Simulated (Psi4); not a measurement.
# One shape, several levels: CH4Zn (ZnMeH)

We compute a comparison of 3 runs (HF/aug-cc-pVDZ, UMP2/3-21G, MP2/aug-pcseg-0) of CH4Zn (ZnMeH). 

The calculation is run with Psi4 1.11.

## 1. The molecule

The species is CH4Zn (6 atoms), typed as a singlet with charge 0. SMILES: `[H][Zn][CH3]`. The shape comes from GFN2-xTB, which is rough for such elements, and wasn't checked as a minimum.

Bond lengths: Zn1–C2 2.007 Å, C2–H3 1.087 Å, C2–H4 1.087 Å, C2–H5 1.087 Å, Zn1–H6 1.541 Å. Angles: Zn1–C2–H3 112.9°, Zn1–C2–H4 112.3°, Zn1–C2–H5 112.4°, C2–Zn1–H6 178.9°, H3–C2–H4 106.2°, H3–C2–H5 106.2°, H4–C2–H5 106.2°.

## 2. The energy at HF/aug-cc-pVDZ (run 1)

job.json reads:

```json
{
  "schema_name": "qcschema_input",
  "schema_version": 1,
  "molecule": {
    "schema_name": "qcschema_molecule",
    "schema_version": 2,
    "symbols": ["Zn", "C", "H", "H", "H", "H"],
    "geometry": [-0.02643727, 0.0241318, -2.43699081, 0.00402512, 0.00100155, 1.3558596, -0.82359934, 1.69446072, 2.1720701, 1.90567541, -0.13426504, 2.12025381, -1.0432611, -1.58432749, 2.1383007, -0.01638393, -0.00102045, -5.3495123],
    "molecular_charge": 0,
    "molecular_multiplicity": 1,
    "fix_symmetry": "c1",
    "fix_com": true,
    "fix_orientation": true
  },
  "driver": "energy",
  "model": {
    "method": "hf",
    "basis": "aug-cc-pVDZ"
  },
  "keywords": {
    "reference": "rhf",
    "puream": true,
    "e_convergence": 1e-09,
    "d_convergence": 1e-08,
    "scf_type": "pk",
    "scf_properties": ["MAYER_INDICES", "LOWDIN_CHARGES", "QUADRUPOLE"]
  }
}
```

The run is started by

```bash
$ psi4 --qcschema job.json -n 1 --memory 1600MB
```

stdout:

```text
Psi4 1.11 release

   => Loading Basis Set <=

    Name: AUG-CC-PVDZ
    Role: ORBITAL
    Keyword: BASIS

         ---------------------------------------------------------
                                   SCF
                              RHF Reference
                        1 Threads,   1525 MiB Core
         ---------------------------------------------------------

  ==> Geometry <==

    Molecular point group: c1
    Full point group: C1

    Geometry (in Bohr), charge = 0, multiplicity = 1:

[... 86 lines left out ...]
                        Total Energy        Delta E     RMS |[F,P]|
[... 6 lines left out ...]
   @RHF iter   5: -1818.01263690636893   -8.28100e-03   4.25006e-04 ADIIS/DIIS
[... 5 lines left out ...]
   @RHF iter  11: -1818.01340607354132   -2.86491e-09   1.02074e-07 DIIS
[... 37 lines left out ...]
    Nuclear Repulsion Energy =             86.8652480566290706
[... 19 lines left out ...]
 Dipole Z            :         64.0064178          -63.8934544            0.1129634
[... 34 lines left out ...]
                 6

    1     0.92748941920565
    2     0.01281325364934
    3     0.00435664699375
    4     0.00295226583916
    5     0.00323605709418
    6     0.00000000000000

  Atomic Valences:

 #  #
 Irrep: 1
      1:    1.583335952619249
      2:    3.741081718491702
      3:    0.895444021985368
      4:    0.894632317690760
      5:    0.895098543408076
      6:    0.950847642782062

	total time  =         27 seconds =       0.45 minutes

    Psi4 run time: 0:00:26.53
```

The result, in JSON:

```text
{
 "driver": "energy",
 "model": {
  "method": "hf",
  "basis": "aug-cc-pVDZ"
 },
 "success": true,
 "return_result": -1818.0134060736707,
 "properties": {
  "calcinfo_nbasis": 118,
  "calcinfo_nmo": 118,
  "calcinfo_nalpha": 20,
  "calcinfo_nbeta": 20,
  "calcinfo_natom": 6,
  "nuclear_repulsion_energy": 86.86524805662907,
  "return_energy": -1818.0134060736707,
  "scf_one_electron_energy": -2710.3458708887656,
  "scf_two_electron_energy": 805.4672167584661,
  "scf_dipole_moment": [-0.010651900190914332, 0.014103193875968922, 0.11296339607768147],
  "scf_total_energy": -1818.0134060736707,
  "scf_iterations": 13
 }
}
```

It took 27 s on 1 thread of AMD EPYC 9R45 (Zen 5), shared host; peak memory 1.6 GiB.

## 3. A single-point energy at UMP2/3-21G (density fitting, density fitting for correlation) (run 2)

ch4zn.xyz reads:

```xyz
6
CH4Zn
Zn    -0.013990     0.012770    -1.289600
C      0.002130     0.000530     0.717490
H     -0.435830     0.896670     1.149410
H      1.008440    -0.071050     1.121990
H     -0.552070    -0.838390     1.131540
H     -0.008670    -0.000540    -2.830840
```

run_ase.py reads:

```python
import numpy as np
from ase.calculators.psi4 import Psi4
from ase.io import read

atoms = read('ch4zn.xyz')
calc = Psi4(atoms=atoms, method='mp2', basis='3-21G', memory='1600MB', num_threads=1, charge=0, multiplicity=1, label='psi4-calc', reference='uhf')
calc.psi4.set_options({'freeze_core': True, 'mp2_type': 'df'})
atoms.calc = calc

print(f'energy: {atoms.get_potential_energy():.6f} eV')
```

The run is started by

```bash
$ python run_ase.py
```

psi4-calc.dat:

```text
SCF Algorithm Type (re)set to DF.

   => Loading Basis Set <=

    Name: 3-21G
    Role: ORBITAL
    Keyword: BASIS

         ---------------------------------------------------------
                                   SCF
                              UHF Reference
                        1 Threads,   1525 MiB Core
         ---------------------------------------------------------

  ==> Geometry <==

    Molecular point group: c1
    Full point group: C1

    Geometry (in Angstrom), charge = 0, multiplicity = 1:

[... 97 lines left out ...]
   @DF-UHF iter   2: -1775.45363316753810    3.19995e+01   1.42690e-01 ADIIS
[... 8 lines left out ...]
   @DF-UHF iter  11: -1809.09403649459000   -2.66027e-10   7.28521e-08 DIIS
[... 51 lines left out ...]
    Final Occupation by Irrep:
[... 74 lines left out ...]
	 Reference Energy          =   -1809.0940364946009140 [Eh]
[... 13 lines left out ...]
	 SCS Total Energy          =   -1809.3826796956313956 [Eh]
[... 2 lines left out ...]
	total time  =          0 seconds =       0.00 minutes
```

The script printed:

```text
energy: -49236.213526 eV
```

Run time: 1.2 s. Hardware: 1 thread of AMD EPYC 9R45 (Zen 5), shared host; peak memory 0.25 GiB.

## 4. The energy at MP2/aug-pcseg-0 (density fitting, density fitting for correlation) (run 3)

run.py reads:

```python
import psi4

psi4.set_memory(1600000000)
psi4.set_num_threads(1)
psi4.core.set_output_file('run.log', False)

mol = psi4.geometry("""
Zn    -0.02643727     0.02413180    -2.43699081
C      0.00402512     0.00100155     1.35585960
H     -0.82359934     1.69446072     2.17207010
H      1.90567541    -0.13426504     2.12025381
H     -1.04326110    -1.58432749     2.13830070
H     -0.01638393    -0.00102045    -5.34951230
units bohr
""")

psi4.set_options({
    'reference': 'rhf',
    'freeze_core': True,
    'mp2_type': 'df',
})

e_tot, wfn = psi4.energy("mp2/aug-pcseg-0", molecule=mol, return_wfn=True)
print('E =', round(e_tot, 9))
for k, v in sorted(psi4.core.scalar_variables().items()):
    print(f'{k:45s} {v:18.10f}')
```

The run is started by

```bash
$ python run.py
```

run.log:

```text
SCF Algorithm Type (re)set to DF.

   => Loading Basis Set <=

    Name: AUG-PCSEG-0
    Role: ORBITAL
    Keyword: BASIS

         ---------------------------------------------------------
                                   SCF
                              RHF Reference
                        1 Threads,   1525 MiB Core
         ---------------------------------------------------------

  ==> Geometry <==

    Molecular point group: c1
    Full point group: C1

    Geometry (in Bohr), charge = 0, multiplicity = 1:

[... 95 lines left out ...]
   @DF-RHF iter SAD: -1809.63102546028267   -1.80963e+03   0.00000e+00
[... 7 lines left out ...]
   @DF-RHF iter   8: -1813.93870308306009   -4.77195e-06   6.79833e-06 DIIS
[... 39 lines left out ...]
    Nuclear Repulsion Energy =             86.8652480566290564
[... 64 lines left out ...]
	 Singles Energy            =      -0.0000000000000000 [Eh]
[... 12 lines left out ...]
	 SCS Total Energy          =   -1814.2664468423697599 [Eh]
[... 2 lines left out ...]
	total time  =          0 seconds =       0.00 minutes
```

The script printed:

```text
E = -1814.288315953
CURRENT CORRELATION ENERGY                         -0.3496126706
CURRENT ENERGY                                  -1814.2883159534
CURRENT REFERENCE ENERGY                        -1813.9387032828
CUSTOM SCS-MP2 CORRELATION ENERGY                  -0.3277435595
CUSTOM SCS-MP2 TOTAL ENERGY                     -1814.2664468424
DD SOLVATION ENERGY                                 0.0000000000
HF KINETIC ENERGY                                1809.1117684680
HF POTENTIAL ENERGY                             -3623.0504717508
HF TOTAL ENERGY                                 -1813.9387032828
HF VIRIAL RATIO                                     2.0026681242
MP2 CORRELATION ENERGY                             -0.3496126706
MP2 DOUBLES ENERGY                                 -0.3496126706
MP2 OPPOSITE-SPIN CORRELATION ENERGY               -0.2436992339
MP2 SAME-SPIN CORRELATION ENERGY                   -0.1059134367
MP2 SINGLES ENERGY                                 -0.0000000000
MP2 TOTAL ENERGY                                -1814.2883159534
NUCLEAR REPULSION ENERGY                           86.8652480566
ONE-ELECTRON ENERGY                             -2702.1572360270
PCM POLARIZATION ENERGY                             0.0000000000
PE ENERGY                                           0.0000000000
SCF ITERATION ENERGY                            -1813.9387032828
SCF ITERATIONS                                     12.0000000000
SCF TOTAL ENERGY                                -1813.9387032828
SCS-MP2 CORRELATION ENERGY                         -0.3277435595
SCS-MP2 TOTAL ENERGY                            -1814.2664468424
TWO-ELECTRON ENERGY                               801.3532846875
```

Wall time 1.1 s (1 thread of AMD EPYC 9R45 (Zen 5), shared host); peak memory 0.21 GiB.

## 5. The series

```
run                                                               level  integrals  integral approximation  Cartesian functions    partner   energy (Eh)  HOMO energy (eV)  LUMO energy (eV)  HOMO–LUMO gap (eV)  wall time
  1                                                      HF/aug-cc-pVDZ         pk                    none                   no       base  -1818.013406            -10.22              0.69               10.91       27 s
  2       UMP2/3-21G (density fitting, density fitting for correlation)         df       program's default                  yes  gas phase  -1809.397488             -9.99              1.79               11.78      1.2 s
  3  MP2/aug-pcseg-0 (density fitting, density fitting for correlation)         df       program's default                   no       base  -1814.288316            -10.27              0.76               11.03      1.1 s
```

## 6. Summary of results

| quantity | value |
| --- | --- |
| run 3: total energy | -1814.28832 Eh |
| run 3: HOMO energy (Hartree–Fock orbitals) | -10.27 eV |
| run 3: LUMO energy (Hartree–Fock orbitals) | 0.76 eV |
| run 3: HOMO–LUMO gap (Hartree–Fock orbitals) | 11.03 eV |
| run 3: correlation energy (10 core orbitals frozen) | -349.6 mEh |

All runs together took 30 s, the longest 27 s.
